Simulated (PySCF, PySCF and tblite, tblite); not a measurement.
# C₇H₈ClNO: conformers and averaged spectra, part 3 of 3

PySCF and tblite. Atoms count from 0. The steps go on from the part before.

## 8. Shieldings, conformer 4: CAM-B3LYP/6-31G*

Job settings and geometry (Å):

```
{"job": {"xc": "CAM-B3LYP", "basis": "6-31G*", "kind": "nmr", "pop": false}, "charge": 0, "multiplicity": 1}
C      0.576467     1.461464    -0.160535
C      0.700705     0.140778    -0.089486
N      1.935327    -0.530180    -0.030171
C      3.176045     0.015862     0.015322
O      3.460464     1.183423     0.013197
C     -0.462554    -0.788608    -0.096661
C     -1.407167    -0.805990    -1.295252
C     -1.837976    -0.272786    -0.005478
C     -2.757850     0.285152     0.735416
Cl    -4.334547     0.662146     0.122394
H     -0.400171     1.909233    -0.195018
H      1.429844     2.110832    -0.178034
H      1.876846    -1.538288    -0.023285
H      3.946540    -0.779845     0.058122
H     -0.273692    -1.745401     0.381321
H     -1.213511    -0.102990    -2.093211
H     -1.803915    -1.753896    -1.630090
H     -2.619615     0.555412     1.770174
```

What it wrote:

```text
coarse grid: 16336 points
cycle   1  E = -861.3181930789  dE =  2.218e+00  |g| = 9.176e-01  |ddm| = 4.348e+00
cycle   2  E = -860.9959506098  dE =  3.222e-01  |g| = 1.613e+00  |ddm| = 2.480e+00
cycle   3  E = -861.5079727186  dE = -5.120e-01  |g| = 1.208e-01  |ddm| = 1.665e+00
cycle   4  E = -861.5104578407  dE = -2.485e-03  |g| = 7.130e-02  |ddm| = 1.818e-01
cycle   5  E = -861.5115761379  dE = -1.118e-03  |g| = 1.265e-02  |ddm| = 6.845e-02
cycle   6  E = -861.5116152315  dE = -3.909e-05  |g| = 4.891e-03  |ddm| = 1.786e-02
cycle   7  E = -861.5116214737  dE = -6.242e-06  |g| = 1.954e-03  |ddm| = 7.832e-03
final grid: 155384 points
cycle   8  E = -861.4245288675  dE = -2.199e-05  |g| = 5.016e-03  |ddm| = 2.336e-02
cycle   9  E = -861.4245275504  dE =  1.317e-06  |g| = 5.987e-03  |ddm| = 9.352e-03
cycle  10  E = -861.4245349536  dE = -7.403e-06  |g| = 1.028e-03  |ddm| = 5.207e-03
cycle  11  E = -861.4245351618  dE = -2.082e-07  |g| = 2.328e-04  |ddm| = 9.640e-04
cycle  12  E = -861.4245351724  dE = -1.059e-08  |g| = 1.052e-04  |ddm| = 3.605e-04
cycle  13  E = -861.4245351753  dE = -2.840e-09  |g| = 2.866e-05  |ddm| = 1.404e-04
cycle  14  E = -861.4245351755  dE = -2.221e-10  |g| = 1.080e-05  |ddm| = 4.906e-05
converged SCF energy = -861.4245351755

GIAO shielding tensors (ppm)
atom      isotropic    diamagn.    paramagn.     s11        s22        s33       span
  0 C      101.198     266.725    -165.527     12.448    108.073    183.072    170.624
  1 C       60.996     246.611    -185.614    -42.786     82.768    143.006    185.792
  2 N      124.317     328.965    -204.648     11.249    156.240    205.463    194.214
  3 C       47.462     243.755    -196.293    -40.865     77.727    105.523    146.388
  4 O      -70.858     399.386    -470.243   -392.987   -172.828    353.242    746.229
  5 C      171.472     255.822     -84.350    139.768    157.889    216.758     76.990
  6 C      177.075     257.705     -80.630    145.150    173.213    212.863     67.713
  7 C       72.252     251.211    -178.959     -8.890     35.182    190.465    199.355
  8 C       81.443     265.958    -184.515      0.601    105.473    138.253    137.652
  9 Cl     779.021    1144.534    -365.513    582.350    746.046   1008.667    426.317
 10 H       28.237      36.645      -8.408     24.491     26.813     33.409      8.918
 11 H       26.431      33.786      -7.355     21.748     27.348     30.198      8.450
 12 H       27.320      32.818      -5.498     23.199     28.090     30.672      7.474
 13 H       24.039      23.799       0.241     19.584     24.182     28.353      8.769
 14 H       31.015      32.676      -1.661     25.267     29.900     37.879     12.612
 15 H       31.179      31.934      -0.755     27.395     28.622     37.520     10.125
 16 H       30.841      29.484       1.358     26.182     27.153     39.189     13.008
 17 H       26.050      33.782      -7.732     20.689     28.362     29.101      8.412
```

It took 35 s on 1 thread of Intel Xeon 6975P-C, shared host.

Key values: HOMO -7.70 eV, LUMO 1.06 eV; dipole 4.04 D.

## 9. Shieldings, conformer 5: CAM-B3LYP/6-31G*

Job settings and geometry (Å):

```
{"job": {"xc": "CAM-B3LYP", "basis": "6-31G*", "kind": "nmr", "pop": false}, "charge": 0, "multiplicity": 1}
C     -1.433513     0.093394     1.636180
C     -0.843583    -0.146873     0.473174
N     -1.291805     0.347869    -0.764310
C     -2.392639     1.101521    -1.007401
O     -3.204474     1.481805    -0.206927
C      0.377941    -0.995610     0.327955
C      1.486751    -0.947505     1.358667
C      1.672883    -0.358465     0.031528
C      2.421416     0.301061    -0.811834
Cl     4.032583     0.809828    -0.415281
H     -1.042962    -0.332953     2.542217
H     -2.314648     0.701442     1.708941
H     -0.700978     0.114787    -1.549193
H     -2.469686     1.339503    -2.086991
H      0.186307    -1.951448    -0.152763
H      1.375966    -0.272583     2.195038
H      2.009339    -1.861518     1.601372
H      2.122341     0.582063    -1.809648
```

What it wrote:

```text
coarse grid: 16336 points
cycle   1  E = -861.3205157314  dE =  2.210e+00  |g| = 9.151e-01  |ddm| = 4.331e+00
cycle   2  E = -860.9973355487  dE =  3.232e-01  |g| = 1.612e+00  |ddm| = 2.460e+00
cycle   3  E = -861.5089114125  dE = -5.116e-01  |g| = 1.175e-01  |ddm| = 1.657e+00
cycle   4  E = -861.5112611818  dE = -2.350e-03  |g| = 7.022e-02  |ddm| = 1.783e-01
cycle   5  E = -861.5123335872  dE = -1.072e-03  |g| = 1.258e-02  |ddm| = 6.535e-02
cycle   6  E = -861.5123727839  dE = -3.920e-05  |g| = 4.743e-03  |ddm| = 1.796e-02
cycle   7  E = -861.5123786462  dE = -5.862e-06  |g| = 1.966e-03  |ddm| = 7.638e-03
final grid: 155384 points
cycle   8  E = -861.4251859371  dE = -2.154e-05  |g| = 4.969e-03  |ddm| = 2.240e-02
cycle   9  E = -861.4251850188  dE =  9.183e-07  |g| = 5.803e-03  |ddm| = 9.473e-03
cycle  10  E = -861.4251920609  dE = -7.042e-06  |g| = 1.047e-03  |ddm| = 5.239e-03
cycle  11  E = -861.4251922787  dE = -2.178e-07  |g| = 2.385e-04  |ddm| = 9.575e-04
cycle  12  E = -861.4251922905  dE = -1.185e-08  |g| = 1.030e-04  |ddm| = 3.711e-04
cycle  13  E = -861.4251922933  dE = -2.723e-09  |g| = 2.863e-05  |ddm| = 1.405e-04
cycle  14  E = -861.4251922935  dE = -2.296e-10  |g| = 1.140e-05  |ddm| = 5.216e-05
converged SCF energy = -861.4251922935

GIAO shielding tensors (ppm)
atom      isotropic    diamagn.    paramagn.     s11        s22        s33       span
  0 C       97.178     263.255    -166.077      7.047    107.282    177.205    170.158
  1 C       62.716     247.070    -184.355    -39.400     87.076    140.471    179.870
  2 N      124.435     331.029    -206.594     11.623    157.453    204.230    192.607
  3 C       47.345     246.867    -199.522    -40.984     77.351    105.667    146.651
  4 O      -69.875     397.234    -467.108   -391.543   -172.624    354.543    746.086
  5 C      170.890     256.717     -85.827    139.320    163.220    210.130     70.810
  6 C      183.884     258.553     -74.669    156.986    178.488    216.178     59.192
  7 C       71.701     249.421    -177.719     -8.587     32.390    191.301    199.888
  8 C       85.494     265.805    -180.311      8.443    110.858    137.180    128.737
  9 Cl     776.188    1144.439    -368.251    581.385    730.868   1016.310    434.925
 10 H       27.863      33.658      -5.795     24.673     26.106     32.808      8.135
 11 H       26.273      33.104      -6.832     21.699     26.710     30.408      8.709
 12 H       27.240      35.562      -8.322     22.637     28.389     30.694      8.058
 13 H       24.047      26.188      -2.140     19.481     24.428     28.234      8.753
 14 H       30.061      31.397      -1.336     25.271     27.670     37.242     11.972
 15 H       30.926      32.561      -1.636     26.350     28.701     37.727     11.377
 16 H       30.930      29.384       1.547     26.499     27.031     39.261     12.762
 17 H       26.257      34.326      -8.069     20.303     28.685     29.782      9.479
```

Wall time 37 s (1 thread of Intel Xeon 6975P-C, shared host).

This run: HOMO -7.89 eV, LUMO 0.93 eV; dipole 3.07 D.

## 10. The ensemble: properties at CAM-B3LYP/6-31G*

Job settings and geometry (Å):

```
{"job": {"study": "conf", "smiles": "C=C(NC=O)[C@@H]1C/C1=C\\Cl", "search": {"seed": 1171, "n_embed": 150, "ff_keep": 22, "window": 3.0, "nmax": 10, "temps": [250, 273.15, 298.15, 323.15, 373.15], "t_ref": 298.15, "order": 0.0005}, "level": {"nmr": {"xc": "CAM-B3LYP", "basis": "6-31G*"}}, "kind": "conf"}, "charge": 0, "multiplicity": 1}
C     -1.129961     1.800803    -0.767214
C     -0.881763     0.678584    -0.099118
N     -1.827986    -0.358010    -0.112448
C     -1.782987    -1.552252     0.527506
O     -0.914452    -1.963384     1.250206
C      0.356358     0.439993     0.686407
C      1.662139     1.112760     0.312072
C      1.466472    -0.318551     0.082297
C      1.891221    -1.470811    -0.358470
Cl     3.471544    -1.670807    -1.042654
H     -0.438232     2.620582    -0.762932
H     -2.037307     1.939740    -1.329740
H     -2.644504    -0.163885    -0.675815
H     -2.692618    -2.143424     0.301392
H      0.171063     0.247815     1.737647
H      1.686926     1.762248    -0.550966
H      2.321802     1.424835     1.108942
H      1.313524    -2.379916    -0.318769
```

What it wrote:

```text
conformer  sym    E(xTB)   E(DFT)   G(298.15 K)  weight  dipole/D
    1     C1      0.185    1.683    0.950   0.0811    3.164
    2     C1      0.000    1.325    1.274   0.0469    3.843
    3     C1      0.509    0.000    0.000   0.4032    4.383
    4     C1      1.389    0.951    0.593   0.1482    4.045
    5     C1      1.748    0.514    0.136   0.3206    3.072

mean shielding (ppm) by class
class atoms           250 K   273.15 K   298.15 K   323.15 K   373.15 K
  0 C  0            103.159    103.161     103.19    103.238    103.359
  1 C  1             59.182     59.251     59.305     59.343     59.391
  2 N  2            123.442    123.517    123.588     123.65    123.752
  3 C  3             47.392      47.38     47.368     47.357     47.337
  4 O  4            -61.666    -62.074    -62.443    -62.751     -63.23
  5 C  5            171.709    171.718    171.729     171.74    171.764
  6 C  6            182.933    182.808    182.691    182.591    182.429
  7 C  7             71.662     71.665     71.668     71.671     71.674
  8 C  8             84.162     84.147     84.134     84.121     84.101
  9 Cl 9            784.153     783.76    783.398    783.091    782.602
 10 H  10            28.231     28.229     28.228     28.229     28.231
 11 H  11             27.54     27.506     27.479     27.458     27.432
 12 H  12            27.179     27.183     27.187      27.19     27.195
 13 H  13            24.105     24.096     24.087     24.079     24.064
 14 H  14            29.741     29.762      29.78     29.795     29.815
 15 H  15            31.025     31.026     31.028      31.03     31.032
 16 H  16            30.898     30.897     30.895     30.894     30.891
 17 H  17            26.176     26.176     26.175     26.175     26.174
```

Run time: 3.6 min. Hardware: 1 thread of Intel Xeon 6975P-C, shared host. This counts the runs that the step sums up.

The search (ETKDG and KDG, MMFF94s, GFN2-xTB) embedded 150 structures, kept 5 distinct ones after the force field and 5 after xTB; 5 were carried on (window 3.0 kcal/mol at the search's own energies). Energies: CAM-B3LYP/6-31G* with D3(BJ).

The conformers at 298 K:

| no. | group | mirror pair | ΔE xTB | ΔE DFT | ΔG | weight (%) | μ (D) | C5–C1–N2–C3 (°) | C1–N2–C3–O4 (°) | N2–C1–C5–C6 (°) | A, B, C (GHz) |
| --- | --- | --- | --- | --- | --- | --- | --- | --- | --- | --- | --- |
| 1 | C1 | no | 0.18 | 1.68 | 0.95 | 8.1 | 3.16 | 172 | 180 | 145 | 1.90, 0.52, 0.44 |
| 2 | C1 | no | 0.00 | 1.32 | 1.27 | 4.7 | 3.84 | -3 | 0 | -128 | 2.78, 0.49, 0.45 |
| 3 | C1 | no | 0.51 | 0.00 | 0.00 | 40.3 | 4.38 | 2 | 0 | 152 | 1.76, 0.69, 0.56 |
| 4 | C1 | no | 1.39 | 0.95 | 0.59 | 14.8 | 4.04 | -179 | 0 | -118 | 3.82, 0.42, 0.40 |
| 5 | C1 | no | 1.75 | 0.51 | 0.14 | 32.1 | 3.07 | 177 | -1 | 142 | 2.36, 0.50, 0.44 |

Energies in kcal/mol. ΔG holds xTB vibrations and rotation, symmetry numbers and mirror pairs.

Weights (%) by temperature:

| no. | 250 K | 273 K | 298 K | 323 K | 373 K |
| --- | --- | --- | --- | --- | --- |
| 3 | 46.2 | 43.1 | 40.3 | 37.9 | 34.0 |
| 5 | 32.0 | 32.1 | 32.1 | 31.8 | 31.2 |
| 4 | 12.8 | 13.9 | 14.8 | 15.6 | 16.8 |
| 1 | 5.6 | 6.8 | 8.1 | 9.4 | 11.7 |
| 2 | 3.4 | 4.0 | 4.7 | 5.3 | 6.3 |

How the weights hang on the way they are made:

| scheme | 3 | 5 | 4 | 1 | 2 | mean μ (D) |
| --- | --- | --- | --- | --- | --- | --- |
| DFT free energy | 40 | 32 | 15 | 8 | 5 | 3.79 |
| DFT energy, symmetry counted | 56 | 24 | 11 | 3 | 6 | 3.96 |
| DFT energy alone | 56 | 24 | 11 | 3 | 6 | 3.96 |
| xTB energy, symmetry counted | 18 | 2 | 4 | 32 | 43 | 3.72 |
| xTB free energy | 10 | 2 | 4 | 59 | 25 | 3.49 |
| lowest conformer only | 100 | 0 | 0 | 0 | 0 | 4.38 |
| equal weights | 20 | 20 | 20 | 20 | 20 | 3.70 |
| conformers found from three starts alone | 0 | 68 | 32 | 0 | 0 | 3.38 |

Shifts against references run at the same level (¹⁷O H2O 327.3, ¹H TMS 32.47, ¹⁵N NH3 261.4, ¹³C TMS 195.1 ppm of shielding), by class of atoms, at 298 K:

| atoms | environment | no. 3 | no. 5 | no. 4 | average |
| --- | --- | --- | --- | --- | --- |
| C3 | amide carbonyl carbon | 147.6 | 147.7 | 147.6 | 147.7 |
| C1 | alkene carbon bearing nitrogen | 138.4 | 132.3 | 134.1 | 135.7 |
| C7 | fully substituted alkene carbon | 123.5 | 123.4 | 122.8 | 123.4 |
| C8 | alkene CH | 111.1 | 109.6 | 113.6 | 110.9 |
| C0 | β carbon of an enol-ether or enamine type C=C | 88.5 | 97.9 | 93.9 | 91.9 |
| C5 | three-membered-ring carbon | 23.0 | 24.2 | 23.6 | 23.3 |
| C6 | three-membered-ring carbon | 10.8 | 11.2 | 18.0 | 12.4 |
| H13 | hydrogen on an amide carbonyl carbon | 8.25 | 8.42 | 8.43 | 8.38 |
| H17 | hydrogen on an alkene CH | 6.31 | 6.21 | 6.42 | 6.29 |
| H12 | hydrogen on an amide-type nitrogen | 5.37 | 5.23 | 5.15 | 5.28 |
| H11 | hydrogen on a β carbon of an enol-ether or enamine type C=C | 3.86 | 6.19 | 6.03 | 4.99 |
| H10 | hydrogen on a β carbon of an enol-ether or enamine type C=C | 4.03 | 4.60 | 4.23 | 4.24 |
| H14 | hydrogen on a three-membered-ring carbon | 3.21 | 2.40 | 1.45 | 2.69 |
| H16 | hydrogen on a three-membered-ring carbon | 1.56 | 1.54 | 1.62 | 1.57 |
| H15 | hydrogen on a three-membered-ring carbon | 1.42 | 1.54 | 1.29 | 1.44 |
| N2 | amide-type nitrogen | 139.2 | 137.0 | 137.1 | 137.8 |
| O4 | amide-type carbonyl oxygen | 380.4 | 397.2 | 398.2 | 389.8 |
| Cl9 | chlorine bonded to C | 792 (σ) | 776 (σ) | 779 (σ) | 783 (σ) |

Effective distances for nuclear Overhauser effects, ⟨r⁻⁶⟩^(−1/6) over all pairs of two classes (Å): H15···H16 1.81; H10···H11 1.83; H12···H13 2.24; H10···H15 2.41; H14···H16 2.53; H11···H12 2.58; H12···H14 2.69; H14···H15 3.13.

## 11. Results

The summary covers parts 1 to 3.

| quantity | value |
| --- | --- |
| conformers | 5; the first in weight is no. 3 (C1), 40 % at 298 K |
| root-mean-square dipole | 3.83 D |
| averaged ¹³C shifts (CAM-B3LYP/6-31G*) | 147.7, 135.7, 123.4, 110.9, 91.9, 23.3, 12.4 ppm |
| averaged ¹H shifts (CAM-B3LYP/6-31G*) | 8.38, 6.29, 5.28, 4.99, 4.24, 2.69, 1.57, 1.44 ppm |

**Reading.** Conformer 3 leads with 40 % at 298 K, and its share goes from 46 % at 250 K to 34 % at 373 K. xTB puts no. 2 lowest, DFT no. 3. Among conformers over 5 %, H11 differs by 2.33 ppm, while the average moves by 0.11 ppm from 250 to 373 K. Where an open-chain amide-type bond turns slowly on the NMR time scale, such averages don't hold. Protons on O, N, S or Se exchange and bind to solvent, so their values hold for the lone molecule only.
